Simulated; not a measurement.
# Cu2Cl: a trial structure relaxed, part 2 of 4

Aim: relax Cu2Cl from this start, cubic Laves (C15) type (Fd-3m, No. 227), and see where it ends.

DFT PBE, scalar-relativistic, plane waves, PAW. Earlier steps stand in the parts before.

## (3) A loose first relaxation (candidate A)

input.yaml

```yaml
crystal:
  lattice:
    - [0.0, 3.7302241112, 3.7302241112]
    - [3.7302241112, 0.0, 3.7302241112]
    - [3.7302241112, 3.7302241112, 0.0]
  atoms:
    - { symbol: Cu, position: [0.625, 0.625, 0.625] }
    - { symbol: Cu, position: [0.125, 0.625, 0.625] }
    - { symbol: Cu, position: [0.625, 0.625, 0.125] }
    - { symbol: Cu, position: [0.625, 0.125, 0.625] }
    - { symbol: Cl, position: [0.0, 0.0, 0.0] }
    - { symbol: Cl, position: [0.25, 0.25, 0.25] }
basis:
  ecutwfc: 420
kpoints:
  mp_grid: { grid: [4, 4, 4] }
hamiltonian:
  xc: pbe
scf:
  occupations: { method: gaussian, width: 0.1 }
  lower_state_search: "off"
output:
  forces: true
  stress: true
  eigenvalues: true
relax:
  adjacent_minimum: "off"
  f_tol: 0.04
  max_steps: 70
  cell: { stress_tol: 0.4 }
```

Command:

```bash
> dft run input.yaml --threads 1 --pin off --max-ram 2560MiB --backend cpu --events-out ev --progress --plain --runs-dir out
```

The log of the run:

```text
Warning: RAYON_NUM_THREADS=1 ignored (pool sized by the plan → 1); use --threads N
Engine: dft, aarch64-unknown-linux-gnu
Pseudopotentials: kind: paw
Pseudopotential: Cu, paw, valence charge 19, recommended cutoff 420 eV (normal), Cu.paw
Pseudopotential: Cl, paw, valence charge 7, recommended cutoff 420 eV (normal), Cl.paw
Functional definition: PBE
  parameter kappa = 0.804
  parameter beta = 0.06672455060314922
  exchange = pbe_x(kappa = kappa, mu = beta*pi^2/3)
  correlation = pbe_c(beta = beta)
Crystal: 6 atoms, lattice volume = 103.809 Å³
Basis set: ecut = 420 eV, 2085 PW (Γ), exchange–correlation on 72×72×72 points (8 copies of the dense FFT grid, shifted against one another)
Bands: 54, of which v1, the nominal top of the filled ones, is band 45 counted from 1 (44 counted from 0)
Symmetry: 48 space group operations
Space group: Fd-3m (ITA 227), of the structure as read, at distance tolerance 4.7e-5 Å
k-points: 8 of 64
Non-local potential: Cu, projectors of the file, l = 0: 3, l = 1: 2, l = 2: 3, l = 3: 1
Non-local potential: Cl, projectors of the file, l = 0: 2, l = 1: 2, l = 2: 2
PAW form: soft (Blöchl's): semilocal exchange-correlation on the pseudo side does not see the compensation charge
PAW one-centre angular grid: Cu, 590 points (default); XC on 64 Gauss nodes
PAW one-centre angular grid: Cl, 110 points (default); XC on 64 Gauss nodes
Initial density: superposition of atomic densities (neutral atoms: chi_scale 0, normalization atom), corrected by the library's trained network
Initial wavefunctions: pseudopotential atomic-orbital guess
Functional: x = pbe(κ = 0.804, μ = 0.2195149727645171), c = pbe(β = 0.06672455060314922)
SCF iter   1: F=—  HF=-28657.417760 eV  |F-HF|=—  |Δ(HF+E_count)|=         —  Δρ=4.81e-3  dr2=4.14e-2  ethr=1.77e-3  ⟨swp⟩=5.4  Hψ=1451  notcnv=0  defer=10
preconditioner: auto → Kerker (q_TF=auto, 2.664 Å⁻¹)  [metal: Δε(μ)=0.020 eV  Ē_g=7.996 eV  σ=0.100 eV  W_gap=0.11  n_scr=26 (ndim 8)  ℏωp=27.8 eV  f_vac=0.000  D(μ)=7.54/eV (n_scr^D=64)]
SCF iter   2: F=—  HF=-28657.411217 eV  |F-HF|=—  |Δ(HF+E_count)|=   6.54e-3  Δρ=2.78e-3  dr2=1.69e-2  ethr=4.60e-5  ⟨swp⟩=1.9  Hψ=516  notcnv=0  defer=11
SCF iter   3: F=—  HF=-28657.407678 eV  |F-HF|=—  |Δ(HF+E_count)|=   3.54e-3  Δρ=6.17e-4  dr2=7.09e-4  ethr=1.88e-5  ⟨swp⟩=1.9  Hψ=492  notcnv=0  defer=11
SCF iter   4: F=—  HF=-28657.407598 eV  |F-HF|=—  |Δ(HF+E_count)|=   8.06e-5  Δρ=6.51e-4  dr2=3.60e-4  ethr=7.87e-7  ⟨swp⟩=2.2  Hψ=659  notcnv=0  defer=11
SCF iter   5: F=—  HF=-28657.407517 eV  |F-HF|=—  |Δ(HF+E_count)|=   8.01e-5  Δρ=1.20e-4  dr2=1.26e-5  ethr=3.99e-7  ⟨swp⟩=2.0  Hψ=598  notcnv=0  defer=11
SCF iter   6: F=—  HF=-28657.407497 eV  |F-HF|=—  |Δ(HF+E_count)|=   2.02e-5  Δρ=3.48e-5  dr2=1.12e-6  ethr=1.40e-8  ⟨swp⟩=2.0  Hψ=664  notcnv=0  defer=11
SCF iter   7: F=-28657.407498 eV  HF=-28657.407498 eV  |F-HF|=1.31e-8  |Δ(HF+E_count)|=   6.52e-7  Δρ=7.87e-6  dr2=7.04e-8  ethr=1.11e-10  ⟨swp⟩=7.6  Hψ=1933  notcnv=0
SCF 1 converged in 7 iterations: F = -28657.407498 eV  dr2 = 7.04e-8
relax step   1: F+E_penalty+E_count = -28657.40749795 eV  Δ(F+E_penalty+E_count) = +0.000e0 eV  max|allowed force component| = 3.392e-17 eV/Å  Δτ_max = 0.0000 Å  P = -5.489 GPa  Ω = 103.809 Å³  (7 SCF iters, dr2 threshold 1.00e-7 eV, accepted)
Crystal: 6 atoms, lattice volume = 96.601 Å³
Basis set: ecut = 420 eV, 1917 PW (Γ), exchange–correlation on 72×72×72 points (8 copies of the dense FFT grid, shifted against one another)
Initial density: handed on by an earlier stage of this run
Initial wavefunctions: those handed on with the density
iter 1 solved again at ethr=1.35e-4 eV; its pass at ethr=3.10e-3 eV (dr2=1.21e-1 eV) is discarded
SCF iter   1: F=—  HF=-28657.620532 eV  |F-HF|=—  |Δ(HF+E_count)|=         —  Δρ=8.16e-3  dr2=1.22e-1  ethr=1.35e-4  ⟨swp⟩=1.5  Hψ=1791  notcnv=0
preconditioner: auto → Kerker (q_TF=auto, 2.696 Å⁻¹)  [metal: Δε(μ)=0.066 eV  Ē_g=8.290 eV  σ=0.100 eV  W_gap=0.35  n_scr=26 (ndim 8)  ℏωp=28.8 eV  f_vac=0.000  D(μ)=5.66/eV (n_scr^D=58)]
SCF iter   2: F=—  HF=-28657.600864 eV  |F-HF|=—  |Δ(HF+E_count)|=   1.97e-2  Δρ=4.18e-3  dr2=5.77e-2  ethr=1.35e-4  ⟨swp⟩=1.0  Hψ=432  notcnv=0
SCF iter   3: F=—  HF=-28657.589417 eV  |F-HF|=—  |Δ(HF+E_count)|=   1.14e-2  Δρ=2.86e-3  dr2=9.50e-3  ethr=6.41e-5  ⟨swp⟩=1.8  Hψ=446  notcnv=0
SCF iter   4: F=—  HF=-28657.586007 eV  |F-HF|=—  |Δ(HF+E_count)|=   3.41e-3  Δρ=1.23e-3  dr2=1.96e-3  ethr=1.06e-5  ⟨swp⟩=2.0  Hψ=637  notcnv=0
SCF iter   5: F=—  HF=-28657.585555 eV  |F-HF|=—  |Δ(HF+E_count)|=   4.53e-4  Δρ=2.10e-4  dr2=5.80e-5  ethr=2.18e-6  ⟨swp⟩=2.4  Hψ=601  notcnv=0
SCF iter   6: F=—  HF=-28657.585579 eV  |F-HF|=—  |Δ(HF+E_count)|=   2.45e-5  Δρ=8.55e-5  dr2=5.54e-6  ethr=6.44e-8  ⟨swp⟩=2.1  Hψ=667  notcnv=0
SCF iter   7: F=—  HF=-28657.585581 eV  |F-HF|=—  |Δ(HF+E_count)|=   2.21e-6  Δρ=1.90e-5  dr2=3.14e-7  ethr=6.67e-10  ⟨swp⟩=5.0  Hψ=1766  notcnv=0
SCF iter   8: F=-28657.585581 eV  HF=-28657.585581 eV  |F-HF|=1.93e-8  |Δ(HF+E_count)|=   1.34e-7  Δρ=6.93e-6  dr2=3.75e-8  ethr=3.49e-10  ⟨swp⟩=4.0  Hψ=1318  notcnv=0
SCF 2 converged in 8 iterations: F = -28657.585581 eV  dr2 = 3.75e-8
relax step   2: F+E_penalty+E_count = -28657.58558144 eV  Δ(F+E_penalty+E_count) = -1.781e-1 eV  max|allowed force component| = 1.133e-16 eV/Å  Δτ_max = 0.0000 Å  P = -2.040 GPa  Ω = 96.601 Å³  energy of the carried Pulay correction = +2.500e-3 eV  (8 SCF iters, dr2 threshold 6.00e-7 eV, accepted)
Crystal: 6 atoms, lattice volume = 92.792 Å³
Basis set: ecut = 420 eV, 1837 PW (Γ), exchange–correlation on 72×72×72 points (8 copies of the dense FFT grid, shifted against one another)
iter 1 solved again at ethr=3.62e-5 eV; its pass at ethr=3.10e-3 eV (dr2=3.26e-2 eV) is discarded
SCF iter   1: F=—  HF=-28657.615507 eV  |F-HF|=—  |Δ(HF+E_count)|=         —  Δρ=4.48e-3  dr2=3.29e-2  ethr=3.62e-5  ⟨swp⟩=1.8  Hψ=1768  notcnv=0
preconditioner: auto → Kerker (q_TF=auto, 2.714 Å⁻¹)  [metal: Δε(μ)=0.082 eV  Ē_g=8.481 eV  σ=0.100 eV  W_gap=0.43  n_scr=26 (ndim 8)  ℏωp=29.4 eV  f_vac=0.000  D(μ)=5.15/eV (n_scr^D=58)]
SCF iter   2: F=—  HF=-28657.610014 eV  |F-HF|=—  |Δ(HF+E_count)|=   5.49e-3  Δρ=2.25e-3  dr2=1.56e-2  ethr=3.62e-5  ⟨swp⟩=1.0  Hψ=432  notcnv=0
SCF iter   3: F=—  HF=-28657.606820 eV  |F-HF|=—  |Δ(HF+E_count)|=   3.19e-3  Δρ=1.51e-3  dr2=2.84e-3  ethr=1.74e-5  ⟨swp⟩=1.6  Hψ=454  notcnv=0
SCF iter   4: F=—  HF=-28657.605792 eV  |F-HF|=—  |Δ(HF+E_count)|=   1.03e-3  Δρ=6.86e-4  dr2=6.00e-4  ethr=3.16e-6  ⟨swp⟩=2.0  Hψ=628  notcnv=0
SCF iter   5: F=—  HF=-28657.605654 eV  |F-HF|=—  |Δ(HF+E_count)|=   1.39e-4  Δρ=1.13e-4  dr2=1.30e-5  ethr=6.67e-7  ⟨swp⟩=2.0  Hψ=548  notcnv=0
SCF iter   6: F=—  HF=-28657.605667 eV  |F-HF|=—  |Δ(HF+E_count)|=   1.38e-5  Δρ=4.59e-5  dr2=1.43e-6  ethr=1.44e-8  ⟨swp⟩=2.0  Hψ=663  notcnv=0
SCF iter   7: F=-28657.605668 eV  HF=-28657.605668 eV  |F-HF|=2.35e-8  |Δ(HF+E_count)|=   5.72e-7  Δρ=1.03e-5  dr2=8.66e-8  ethr=6.67e-10  ⟨swp⟩=5.2  Hψ=1681  notcnv=0
SCF 3 converged in 7 iterations: F = -28657.605668 eV  dr2 = 8.66e-8
relax step   3: F+E_penalty+E_count = -28657.60566791 eV  Δ(F+E_penalty+E_count) = -2.009e-2 eV  max|allowed force component| = 1.326e-16 eV/Å  Δτ_max = 0.0000 Å  P = +0.579 GPa  Ω = 92.792 Å³  energy of the carried Pulay correction = +3.896e-3 eV  (7 SCF iters, dr2 threshold 6.00e-7 eV, accepted)
Crystal: 6 atoms, lattice volume = 93.549 Å³
iter 1 solved again at ethr=1.62e-6 eV; its pass at ethr=3.10e-3 eV (dr2=1.46e-3 eV) is discarded
SCF iter   1: F=—  HF=-28657.607151 eV  |F-HF|=—  |Δ(HF+E_count)|=         —  Δρ=9.33e-4  dr2=1.42e-3  ethr=1.62e-6  ⟨swp⟩=2.0  Hψ=1705  notcnv=0
preconditioner: auto → Kerker (q_TF=auto, 2.711 Å⁻¹)  [metal: Δε(μ)=0.067 eV  Ē_g=8.453 eV  σ=0.100 eV  W_gap=0.36  n_scr=26 (ndim 8)  ℏωp=29.2 eV  f_vac=0.000  D(μ)=5.88/eV (n_scr^D=58)]
SCF iter   2: F=—  HF=-28657.606917 eV  |F-HF|=—  |Δ(HF+E_count)|=   2.34e-4  Δρ=4.61e-4  dr2=6.52e-4  ethr=1.58e-6  ⟨swp⟩=1.0  Hψ=432  notcnv=0
SCF iter   3: F=—  HF=-28657.606785 eV  |F-HF|=—  |Δ(HF+E_count)|=   1.32e-4  Δρ=2.81e-4  dr2=1.06e-4  ethr=7.25e-7  ⟨swp⟩=1.5  Hψ=438  notcnv=0
SCF iter   4: F=—  HF=-28657.606757 eV  |F-HF|=—  |Δ(HF+E_count)|=   2.79e-5  Δρ=1.38e-4  dr2=2.46e-5  ethr=1.18e-7  ⟨swp⟩=2.0  Hψ=626  notcnv=0
SCF iter   5: F=—  HF=-28657.606752 eV  |F-HF|=—  |Δ(HF+E_count)|=   5.65e-6  Δρ=2.33e-5  dr2=4.79e-7  ethr=2.73e-8  ⟨swp⟩=2.0  Hψ=546  notcnv=0
SCF iter   6: F=-28657.606752 eV  HF=-28657.606752 eV  |F-HF|=1.51e-8  |Δ(HF+E_count)|=   3.11e-7  Δρ=8.37e-6  dr2=5.55e-8  ethr=5.32e-10  ⟨swp⟩=4.9  Hψ=1539  notcnv=0
SCF 4 converged in 6 iterations: F = -28657.606752 eV  dr2 = 5.55e-8
relax step   4: F+E_penalty+E_count = -28657.60675198 eV  Δ(F+E_penalty+E_count) = -1.084e-3 eV  max|allowed force component| = 7.093e-17 eV/Å  Δτ_max = 0.0000 Å  P = +0.004 GPa  Ω = 93.549 Å³  energy of the carried Pulay correction = +3.614e-3 eV  (6 SCF iters, dr2 threshold 6.00e-7 eV, accepted)
Initial wavefunctions: pseudopotential atomic-orbital guess (no wavefunctions were taken with the density)
iter 1 solved again at ethr=2.56e-8 eV; its pass at ethr=3.10e-3 eV (dr2=2.31e-5 eV) is discarded
SCF iter   1: F=—  HF=-28657.601703 eV  |F-HF|=—  |Δ(HF+E_count)|=         —  Δρ=2.21e-4  dr2=7.76e-6  ethr=2.56e-8  ⟨swp⟩=3.1  Hψ=2571  notcnv=0
preconditioner: auto → Kerker (q_TF=auto, 2.711 Å⁻¹)  [metal: Δε(μ)=0.069 eV  Ē_g=8.452 eV  σ=0.100 eV  W_gap=0.37  n_scr=26 (ndim 8)  ℏωp=29.2 eV  f_vac=0.000  D(μ)=5.76/eV (n_scr^D=58)]
SCF iter   2: F=—  HF=-28657.601716 eV  |F-HF|=—  |Δ(HF+E_count)|=   1.28e-5  Δρ=2.30e-4  dr2=2.89e-5  ethr=8.62e-9  ⟨swp⟩=2.0  Hψ=795  notcnv=0
SCF iter   3: F=—  HF=-28657.601722 eV  |F-HF|=—  |Δ(HF+E_count)|=   5.94e-6  Δρ=6.89e-5  dr2=2.91e-6  ethr=8.62e-9  ⟨swp⟩=2.0  Hψ=618  notcnv=0
SCF iter   4: F=—  HF=-28657.601721 eV  |F-HF|=—  |Δ(HF+E_count)|=   1.07e-6  Δρ=9.30e-6  dr2=1.56e-7  ethr=3.23e-9  ⟨swp⟩=2.0  Hψ=635  notcnv=0
SCF iter   5: F=—  HF=-28657.601721 eV  |F-HF|=—  |Δ(HF+E_count)|=   8.78e-8  Δρ=3.62e-6  dr2=2.38e-8  ethr=1.73e-10  ⟨swp⟩=2.1  Hψ=753  notcnv=0
SCF iter   6: F=-28657.601721 eV  HF=-28657.601721 eV  |F-HF|=2.06e-9  |Δ(HF+E_count)|=  7.13e-10  Δρ=1.27e-6  dr2=3.16e-9  ethr=4.27e-12  ⟨swp⟩=2.9  Hψ=1462  notcnv=0
SCF 5 converged in 6 iterations: F = -28657.601721 eV  dr2 = 3.16e-9
relax step   5: F+E_penalty+E_count = -28657.60172071 eV  Δ(F+E_penalty+E_count) = +5.031e-3 eV  max|allowed force component| = 9.252e-17 eV/Å  Δτ_max = 0.0000 Å  P = +0.039 GPa  Ω = 93.549 Å³  stress off target by 3.94e-2 GPa  SCF on the basis re-selected at this cell (its energy is not comparable with the rows above)  (6 SCF iters)
basis re-selected at this cell: Δ(F+E_penalty+E_count) = +5.031e-3 eV, ΔP = +0.036 GPa vs the last step (what re-selecting the basis moved, of the pressure what is left beyond the Pulay correction that the steps carried, after the strain that the cell walked since its last selection, with what the two solves' SCF thresholds leave and, on support functions, any second-order correction that the steps lacked; it is no measure of the basis error at this ecutwfc). This SCF's stress stands 3.94e-2 GPa from its target on what of the cell is left free (relax.cell.stress_tol is 4.00e-1 GPa) and its largest allowed force component is 9.25e-17 eV/Å (relax.f_tol is 4.00e-2 eV/Å): within both
SCF converged after 6 iterations
Free energy (F): -28657.601721 eV
Harris-Foulkes:  -28657.601721 eV  (|F-HF|=2.06e-9)
Internal energy: -28657.572931 eV  (E = F + TS)
E sigma→0 (E₀):  -28657.587326 eV
Entropy (-TS):   -0.028790 eV (-4.798 meV/atom)
Fermi energy:    10.246807 eV
--- Per-component energies (eV) ---
  E_band       = -1797.898983
  E_kinetic    = 1519.490076
  E_local      = -21237.376679  (includes V_loc(G=0)·N_el)
  E_nonlocal   = 1649.582442
  E_hartree    = 9410.133225
  E_xc         = -564.426591
  E_vxc        = -695.494614  (∫ρ·V_xc dr)
  E_paw        = -7998.534582  (= ΣΔE_a)
  E_vpaw       = -1854.375482  (= ΣTr[D̂ρ^β])
  E_aug_tail   = 0.001266  (compensation charges beyond the density's cutoff)
  E_ewald      = -11436.442087
  E_smearing   = -0.028790  (= −TS)
  E_closure    = 0.000000  (closes the sum)
  Σ components = -28657.601721   (vs F -28657.601721, Δ=0.00e0)
--- Forces (eV/Å), atoms counted from 1 ---
  atom   1  Cu     0.00000000     0.00000000     0.00000000
  atom   2  Cu    -0.00000000     0.00000000    -0.00000000
  atom   3  Cu    -0.00000000    -0.00000000     0.00000000
  atom   4  Cu    -0.00000000     0.00000000    -0.00000000
  atom   5  Cl     0.00000000    -0.00000000    -0.00000000
  atom   6  Cl     0.00000000     0.00000000     0.00000000
  max |Σ_I F_I| component: 1.11e-16 eV/Å
--- Stress (GPa, compression-positive) ---
        0.039414      -0.000000      -0.000000
       -0.000000       0.039414       0.000000
       -0.000000      -0.000000       0.039414
  P = ⅓ Tr σ = 0.0394 GPa (0.394 kbar)
--- Band table (eV; the first three rows and the last of 8) ---
  k-point 0: bands = ["-101.1867", "-101.1769", "-101.1769", "-101.1769", "-58.7957", "-58.7164", "-58.7164", "-58.7164", "-58.5076", "-58.5076", "-58.5008", "-58.5008", "-58.5008", "-58.4756", "-58.4756", "-58.4756", "-5.5798", "-4.1374", "5.0246", "5.5907", "5.5907", "5.5907", "6.9881", "6.9881", "6.9881", "7.2955", "7.2955", "7.2955", "7.8826", "7.8826", "8.1711", "9.0690", "9.0690", "9.0690", "9.1436", "9.1436", "9.1436", "9.1860", "9.1860", "9.2621", "9.2621", "9.2621", "9.7430", "9.7430", "9.7430", "11.2929", "14.2637", "14.2637", "15.4159", "15.4159", "15.4159", "15.5495", "15.5495", "15.5495"]
  k-point 1: bands = ["-101.1856", "-101.1779", "-101.1769", "-101.1769", "-58.7872", "-58.7237", "-58.7158", "-58.7158", "-58.5061", "-58.5061", "-58.5020", "-58.4989", "-58.4989", "-58.4796", "-58.4796", "-58.4757", "-5.4227", "-4.3021", "4.4830", "5.5421", "5.5421", "5.9814", "6.8409", "6.8583", "6.8583", "7.5793", "7.5984", "7.5984", "8.0258", "8.0258", "8.6621", "8.8960", "8.9059", "8.9059", "9.1106", "9.1106", "9.1357", "9.1445", "9.1445", "9.2763", "9.2763", "9.4037", "9.4829", "9.4829", "9.7429", "10.6759", "13.8601", "13.8601", "14.2206", "15.6183", "15.6183", "17.1721", "17.1721", "17.8682"]
  k-point 2: bands = ["-101.1842", "-101.1793", "-101.1769", "-101.1769", "-58.7758", "-58.7340", "-58.7152", "-58.7152", "-58.5051", "-58.5051", "-58.5032", "-58.4942", "-58.4942", "-58.4859", "-58.4859", "-58.4757", "-5.2008", "-4.5282", "3.9348", "5.5079", "5.5079", "6.7041", "6.8097", "6.8097", "7.5605", "7.7232", "7.7232", "7.7551", "7.9236", "8.3861", "8.3861", "8.4165", "8.6397", "8.6397", "8.9448", "8.9448", "9.1137", "9.1137", "9.1278", "9.1303", "9.1303", "9.3747", "9.5301", "9.5301", "9.7428", "10.6983", "13.7782", "13.7782", "13.9286", "15.7061", "15.7061", "19.0159", "19.0159", "20.2057"]
  k-point 7: bands = ["-101.1817", "-101.1817", "-101.1769", "-101.1769", "-58.7552", "-58.7552", "-58.7141", "-58.7141", "-58.5051", "-58.5051", "-58.4978", "-58.4978", "-58.4896", "-58.4896", "-58.4829", "-58.4829", "-4.8633", "-4.8633", "4.3991", "4.3991", "6.1627", "6.1627", "6.9435", "6.9435", "7.5957", "7.5957", "7.8143", "7.8143", "8.2105", "8.2105", "8.4605", "8.4605", "8.6705", "8.6705", "8.7972", "8.7972", "9.0193", "9.0193", "9.2541", "9.2541", "9.2656", "9.2656", "9.3645", "9.3645", "10.2228", "10.2228", "13.5695", "13.5695", "16.2810", "16.2810", "17.0905", "17.0905", "19.1629", "19.1629"]
--- Relaxed structure (4 steps of the walk, 4 accepted, 1 SCFs on fresh bases) ---
  F+E_penalty+E_count = -28657.60172071 eV   max|allowed force component| = 9.252e-17 eV/Å   (the final SCF, on the basis selected at the relaxed cell)
  cell:  # Å, volume = 93.5494 Å³
    - [4.203681900906811e-34, 3.6030499034164483, 3.6030499034164483]
    - [3.6030499034164483, -7.2609051206441655e-34, 3.6030499034164483]
    - [3.6030499034164483, 3.6030499034164483, 3.694144723849303e-34]
  atoms:
    - { symbol: Cu, position: [0.625, 0.625, 0.625] }
    - { symbol: Cu, position: [0.1250000000000001, 0.625, 0.625] }
    - { symbol: Cu, position: [0.625, 0.625, 0.1250000000000001] }
    - { symbol: Cu, position: [0.625, 0.1250000000000001, 0.625] }
    - { symbol: Cl, position: [-9.487983912340738e-34, 1.761977324184052e-33, -2.1736760498277083e-34] }
    - { symbol: Cl, position: [0.25, 0.25, 0.25] }
```

Run time: 13 s. Hardware: 1 thread of Arm Neoverse V2, shared host; peak memory 0.37 GiB.

Relaxation path:

| step | energy from step 1 (eV/cell) | largest force component (eV/Å) | pressure (GPa) | volume (Å³) |
| --- | --- | --- | --- | --- |
| 1 | 0.0000 | 0.0000 | -5.49 | 103.81 |
| 2 | -0.1781 | 0.0000 | -2.04 | 96.60 |
| 3 | -0.1982 | 0.0000 | 0.58 | 92.79 |
| 4 | -0.1993 | 0.0000 | 0.00 | 93.55 |
| 5 | -0.1942 | 0.0000 | 0.04 | 93.55 |

Step 1 is the start. Step 5 repeats the geometry before it on a plane-wave basis chosen anew for that cell, so its energy need not be comparable with the rows above.

Lengths and angles in the start's conventional setting:

|  | before | after | change |
| --- | --- | --- | --- |
| a (Å) | 7.460 | 7.206 | -3.4 % |
| b (Å) | 7.460 | 7.206 | -3.4 % |
| c (Å) | 7.460 | 7.206 | -3.4 % |
| volume (Å³/atom) | 17.30 | 15.59 | -9.9 % |
| shortest distance (Å) | 2.638 | 2.548 | -3.4 % |
| space group (0.01 Å) | Fd-3m | Fd-3m | same |

The run keeps the 48 symmetry operations of the start, so it could not have lowered the symmetry.

[end of part 2 of 4]
